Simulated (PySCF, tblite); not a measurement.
# C4H11GaO: a rotation path, then NMR shifts on frames, part 2 of 2

tblite 0.8.0 and PySCF 2.14.0. Atoms count from 0.

## Step 5: Nuclear shieldings: image 4, PBE0/pcSseg-1

What the job is given:

```
{"job": {"kind": "nmr", "xc": "PBE0", "basis": "pcSseg-1", "pop": false}, "charge": 0, "multiplicity": 1}
C     -0.764000     0.333300    -1.151000
C     -0.302600    -0.062800     0.253700
C     -1.330300     0.384300     1.296300
C     -0.089000    -1.576600     0.327900
O      0.917900     0.591900     0.539800
Ga     2.544200     0.986900     0.267500
H     -1.707300    -0.145200    -1.396800
H     -0.008500     0.032500    -1.878100
H     -0.886400     1.413300    -1.206400
H     -2.289600    -0.091200     1.111700
H     -0.980500     0.116600     2.291100
H     -1.446800     1.464900     1.251200
H     -1.012100    -2.103700     0.098500
H      0.680100    -1.867200    -0.387900
H      0.242300    -1.853500     1.326900
H      3.020200     2.002100     1.319100
H      3.405400     0.386600    -0.880300
```

Level: GIAO PBE0/pcSseg-1 NMR shielding, non-relativistic, gas phase.

Standard output:

```text
coarse grid: 60512 points
cycle   1  E = -2158.1752014310  dE = -2.767e-02  |g| = 1.241e+00  |ddm| = 3.544e+00
cycle   2  E = -2157.5722300892  dE =  6.030e-01  |g| = 2.125e+00  |ddm| = 2.118e+00
cycle   3  E = -2158.3292274698  dE = -7.570e-01  |g| = 4.545e-01  |ddm| = 1.786e+00
cycle   4  E = -2158.3668859651  dE = -3.766e-02  |g| = 8.577e-02  |ddm| = 3.563e-01
cycle   5  E = -2158.3677351214  dE = -8.492e-04  |g| = 2.162e-02  |ddm| = 7.762e-02
cycle   6  E = -2158.3677961928  dE = -6.107e-05  |g| = 8.343e-03  |ddm| = 1.955e-02
cycle   7  E = -2158.3678104611  dE = -1.427e-05  |g| = 1.001e-03  |ddm| = 6.058e-03
cycle   8  E = -2158.3678106600  dE = -1.989e-07  |g| = 4.292e-04  |ddm| = 1.487e-03
final grid: 128424 points
cycle   9  E = -2158.3678013131  dE = -4.596e-08  |g| = 5.331e-04  |ddm| = 1.978e-03
cycle  10  E = -2158.3678012672  dE =  4.587e-08  |g| = 6.819e-04  |ddm| = 1.095e-03
cycle  11  E = -2158.3678013854  dE = -1.181e-07  |g| = 8.093e-05  |ddm| = 6.345e-04
cycle  12  E = -2158.3678013865  dE = -1.162e-09  |g| = 1.281e-05  |ddm| = 5.993e-05
cycle  13  E = -2158.3678013865  dE = -2.274e-11  |g| = 4.877e-06  |ddm| = 1.281e-05
converged SCF energy = -2158.3678013865

GIAO shielding tensors (ppm)
atom      isotropic    diamagn.    paramagn.     s11        s22        s33       span
  0 C      150.330     249.397     -99.067    128.538    137.552    184.899     56.361
  1 C      109.530     238.455    -128.925     88.032     88.099    152.460     64.429
  2 C      152.590     247.829     -95.239    135.163    137.617    184.991     49.828
  3 C      150.604     249.140     -98.536    129.649    137.437    184.724     55.074
  4 O      147.395     404.388    -256.993     34.296    100.834    307.055    272.759
  5 Ga    1363.551    2641.190   -1277.639   1237.555   1284.117   1568.980    331.425
  6 H       30.438      31.337      -0.899     26.832     27.980     36.500      9.668
  7 H       30.220      31.830      -1.611     27.351     28.681     34.626      7.275
  8 H       30.265      31.419      -1.154     27.648     27.997     35.150      7.502
  9 H       30.612      30.610       0.002     27.029     28.284     36.522      9.493
 10 H       30.109      30.429      -0.320     27.002     28.133     35.192      8.189
 11 H       30.104      30.501      -0.396     26.997     28.152     35.163      8.166
 12 H       30.398      31.048      -0.651     26.804     27.970     36.420      9.616
 13 H       30.231      31.615      -1.384     27.300     28.742     34.650      7.350
 14 H       30.241      31.085      -0.844     27.532     28.011     35.180      7.649
 15 H       26.464      28.747      -2.284     20.118     21.006     38.267     18.149
 16 H       25.825      28.447      -2.622     19.959     20.455     37.061     17.101
```

It took 23 s on 1 thread of Intel Xeon Platinum 8488C, shared host; peak memory 0.86 GiB.

Key values: δ C1 77.4, C0 36.6, C3 36.3, C2 34.3, H16 5.89, H15 5.25 ppm.

## Step 6: Shielding tensors: image 6, PBE0/pcSseg-1

What the job is given:

```
{"job": {"kind": "nmr", "xc": "PBE0", "basis": "pcSseg-1", "pop": false}, "charge": 0, "multiplicity": 1}
C     -0.669300     0.268200    -1.155500
C     -0.282300    -0.111600     0.276100
C     -1.320600     0.423300     1.265400
C     -0.158800    -1.632200     0.399700
O      0.965100     0.472700     0.595800
Ga     2.497400     1.096700     0.218900
H     -1.629000    -0.163000    -1.424600
H      0.094300    -0.095200    -1.844700
H     -0.727100     1.352400    -1.243200
H     -2.298600    -0.001700     1.057200
H     -1.023800     0.165900     2.279800
H     -1.373100     1.507500     1.186300
H     -1.101900    -2.111600     0.148500
H      0.616800    -1.988500    -0.277600
H      0.118700    -1.898800     1.416800
H      3.173200     1.623700     1.494700
H      3.111900     1.104400    -1.210200
```

Level: GIAO PBE0/pcSseg-1 NMR shielding, non-relativistic, gas phase.

Standard output:

```text
coarse grid: 60512 points
cycle   1  E = -2158.1756355737  dE = -2.856e-02  |g| = 1.240e+00  |ddm| = 3.544e+00
cycle   2  E = -2157.5712791924  dE =  6.044e-01  |g| = 2.126e+00  |ddm| = 2.117e+00
cycle   3  E = -2158.3294313783  dE = -7.582e-01  |g| = 4.554e-01  |ddm| = 1.787e+00
cycle   4  E = -2158.3672791935  dE = -3.785e-02  |g| = 8.570e-02  |ddm| = 3.569e-01
cycle   5  E = -2158.3681264494  dE = -8.473e-04  |g| = 2.164e-02  |ddm| = 7.758e-02
cycle   6  E = -2158.3681877623  dE = -6.131e-05  |g| = 8.359e-03  |ddm| = 1.961e-02
cycle   7  E = -2158.3682020908  dE = -1.433e-05  |g| = 9.973e-04  |ddm| = 6.057e-03
cycle   8  E = -2158.3682022870  dE = -1.962e-07  |g| = 4.308e-04  |ddm| = 1.481e-03
final grid: 128424 points
cycle   9  E = -2158.3681336349  dE = -3.810e-08  |g| = 5.479e-04  |ddm| = 1.882e-03
cycle  10  E = -2158.3681335818  dE =  5.314e-08  |g| = 7.168e-04  |ddm| = 1.131e-03
cycle  11  E = -2158.3681337111  dE = -1.293e-07  |g| = 9.690e-05  |ddm| = 6.693e-04
cycle  12  E = -2158.3681337127  dE = -1.653e-09  |g| = 1.266e-05  |ddm| = 6.947e-05
cycle  13  E = -2158.3681337128  dE = -2.274e-11  |g| = 4.962e-06  |ddm| = 1.284e-05
converged SCF energy = -2158.3681337128

GIAO shielding tensors (ppm)
atom      isotropic    diamagn.    paramagn.     s11        s22        s33       span
  0 C      151.301     250.073     -98.773    131.707    137.772    184.423     52.716
  1 C      109.284     238.514    -129.230     84.232     91.544    152.078     67.846
  2 C      152.260     247.904     -95.643    134.586    137.209    184.986     50.400
  3 C      150.388     248.495     -98.107    128.880    137.497    184.788     55.908
  4 O      144.215     404.210    -259.996     27.192    100.838    304.614    277.422
  5 Ga    1363.684    2641.123   -1277.439   1237.801   1285.783   1567.469    329.669
  6 H       30.378      31.478      -1.101     26.823     27.995     36.315      9.492
  7 H       30.051      32.051      -2.000     27.247     28.468     34.440      7.193
  8 H       30.413      31.821      -1.409     27.926     28.114     35.198      7.272
  9 H       30.579      30.646      -0.067     27.011     28.213     36.511      9.500
 10 H       30.018      30.385      -0.367     26.961     27.969     35.123      8.162
 11 H       30.263      30.645      -0.382     27.141     28.379     35.270      8.130
 12 H       30.434      30.905      -0.471     26.868     27.974     36.460      9.592
 13 H       30.424      31.267      -0.843     27.403     28.781     35.088      7.685
 14 H       30.071      30.718      -0.647     27.198     27.918     35.097      7.899
 15 H       26.469      28.754      -2.285     20.117     21.011     38.278     18.161
 16 H       25.846      28.429      -2.582     19.997     20.513     37.029     17.031
```

Wall time 23 s (1 thread of Intel Xeon Platinum 8488C, shared host); peak memory 0.86 GiB.

Key values: δ C1 77.6, C3 36.5, C0 35.6, C2 34.7, H16 5.87, H15 5.25 ppm.

## Step 7: Shielding tensors: image 8, PBE0/pcSseg-1

What the job is given:

```
{"job": {"kind": "nmr", "xc": "PBE0", "basis": "pcSseg-1", "pop": false}, "charge": 0, "multiplicity": 1}
C     -0.612800     0.184000    -1.181400
C     -0.260500    -0.160100     0.267500
C     -1.277000     0.470200     1.222400
C     -0.225800    -1.678700     0.455800
O      1.019000     0.357600     0.575600
Ga     2.451300     1.200900     0.229400
H     -1.593800    -0.203100    -1.444800
H      0.136100    -0.246000    -1.846500
H     -0.606000     1.266800    -1.306900
H     -2.275100     0.089600     1.023200
H     -1.005500     0.242100     2.250300
H     -1.274100     1.551600     1.096900
H     -1.197000    -2.112500     0.233600
H      0.520400    -2.112800    -0.207600
H      0.045700    -1.915100     1.481700
H      3.355900     1.212600     1.470900
H      2.792200     1.864900    -1.136800
```

Level: GIAO PBE0/pcSseg-1 NMR shielding, non-relativistic, gas phase.

Standard output:

```text
coarse grid: 60512 points
cycle   1  E = -2158.1756777911  dE = -2.880e-02  |g| = 1.240e+00  |ddm| = 3.545e+00
cycle   2  E = -2157.5717118576  dE =  6.040e-01  |g| = 2.125e+00  |ddm| = 2.116e+00
cycle   3  E = -2158.3291938799  dE = -7.575e-01  |g| = 4.561e-01  |ddm| = 1.788e+00
cycle   4  E = -2158.3671998350  dE = -3.801e-02  |g| = 8.551e-02  |ddm| = 3.576e-01
cycle   5  E = -2158.3680426048  dE = -8.428e-04  |g| = 2.165e-02  |ddm| = 7.744e-02
cycle   6  E = -2158.3681041971  dE = -6.159e-05  |g| = 8.357e-03  |ddm| = 1.963e-02
cycle   7  E = -2158.3681185223  dE = -1.433e-05  |g| = 9.913e-04  |ddm| = 6.046e-03
cycle   8  E = -2158.3681187148  dE = -1.925e-07  |g| = 4.317e-04  |ddm| = 1.471e-03
final grid: 128424 points
cycle   9  E = -2158.3681367696  dE = -2.719e-08  |g| = 5.498e-04  |ddm| = 1.727e-03
cycle  10  E = -2158.3681367270  dE =  4.258e-08  |g| = 6.836e-04  |ddm| = 1.089e-03
cycle  11  E = -2158.3681368465  dE = -1.195e-07  |g| = 5.706e-05  |ddm| = 6.209e-04
cycle  12  E = -2158.3681368471  dE = -5.989e-10  |g| = 1.151e-05  |ddm| = 4.436e-05
converged SCF energy = -2158.3681368471

GIAO shielding tensors (ppm)
atom      isotropic    diamagn.    paramagn.     s11        s22        s33       span
  0 C      151.410     250.262     -98.853    134.370    136.252    183.608     49.238
  1 C      109.040     238.437    -129.397     82.359     92.858    151.903     69.544
  2 C      151.438     248.040     -96.603    131.940    137.264    185.110     53.170
  3 C      151.594     248.096     -96.502    132.243    137.397    185.143     52.900
  4 O      142.772     404.090    -261.318     24.905    101.773    301.637    276.732
  5 Ga    1364.479    2641.027   -1276.548   1237.929   1286.119   1569.388    331.459
  6 H       30.299      31.461      -1.162     26.798     27.943     36.155      9.357
  7 H       30.237      32.032      -1.795     27.627     28.277     34.806      7.178
  8 H       30.240      32.004      -1.765     27.612     28.309     34.798      7.186
  9 H       30.512      30.700      -0.188     26.953     28.076     36.506      9.553
 10 H       30.003      30.436      -0.433     27.048     27.879     35.083      8.035
 11 H       30.434      30.858      -0.424     27.331     28.625     35.346      8.015
 12 H       30.516      30.804      -0.288     26.960     28.087     36.500      9.540
 13 H       30.420      30.947      -0.527     27.306     28.601     35.354      8.048
 14 H       30.010      30.513      -0.503     27.030     27.896     35.105      8.075
 15 H       26.479      28.779      -2.300     20.087     21.042     38.308     18.222
 16 H       25.848      28.359      -2.511     20.055     20.491     36.998     16.943
```

It took 22 s on 1 thread of Intel Xeon Platinum 8488C, shared host; peak memory 0.86 GiB.

In short: δ C1 77.9, C0 35.5, C2 35.5, C3 35.3, H16 5.87, H15 5.24 ppm.

## Step 8: Comparing the runs: NMR shifts

Shifts (ppm) of some atoms, chosen among heavy atoms and hydrogens apart, with basis size and wall time:

```tsv
frame	C1	C2	C3	C0	H11	H10	O4	functions	time
image 0	78.0	35.5	35.4	35.4	1.71	1.30	192.7	181	24 s
image 2	77.7	34.6	35.4	36.7	1.70	1.46	191.4	181	23 s
image 4	77.4	34.3	36.3	36.6	1.61	1.61	188.7	181	23 s
image 6	77.6	34.7	36.5	35.6	1.45	1.70	191.9	181	23 s
image 8	77.9	35.5	35.3	35.5	1.28	1.71	193.3	181	22 s
```

## Step 9: Results

This closing draws on all 2 parts.

| quantity | value |
| --- | --- |
| barrier | 0.010 eV (0.2 kcal/mol) at image 4 |
| end to end (GFN2-xTB) | 0.000 eV |
| 13C shifts against TMS (PBE0/pcSseg-1, image 0) | 78.0, 35.5, 35.4, 35.4 ppm |
| 1H shifts against TMS (PBE0/pcSseg-1, image 0) | 5.86, 5.24, 1.71, 1.71, 1.48, 1.48, 1.41, 1.30, 1.30, 1.21, 1.21 ppm |
| 17O shifts against H2O (PBE0/pcSseg-1, image 0) | 192.7 ppm |
| shieldings of Ga (PBE0/pcSseg-1, image 0) | Ga5 1366.2 ppm |
| range of the shift of O4 | 188.7 to 193.3 ppm |

What this shows: Along the band the dihedral turns by 121°, and the top (dihedral 182°) lies 0.2 kcal/mol above the start (GFN2-xTB, rough), so at room temperature this motion is fast. The top was not checked by a frequency run. Shifts at one fixed geometry are not the observed spectrum, which averages over the motion. In the first frame run (image 0): Shielding is most anisotropic at Ga5 (span 335 ppm, paramagnetic term -1275 ppm). Among the atoms with a shift in every run: In ppm, O4 moves most: its shift spreads over 4.6 ppm, from 188.7 (image 4) to 193.3 (image 8). Spin-orbit coupling is left out, which matters for shieldings and couplings at and beside the heavy atoms.
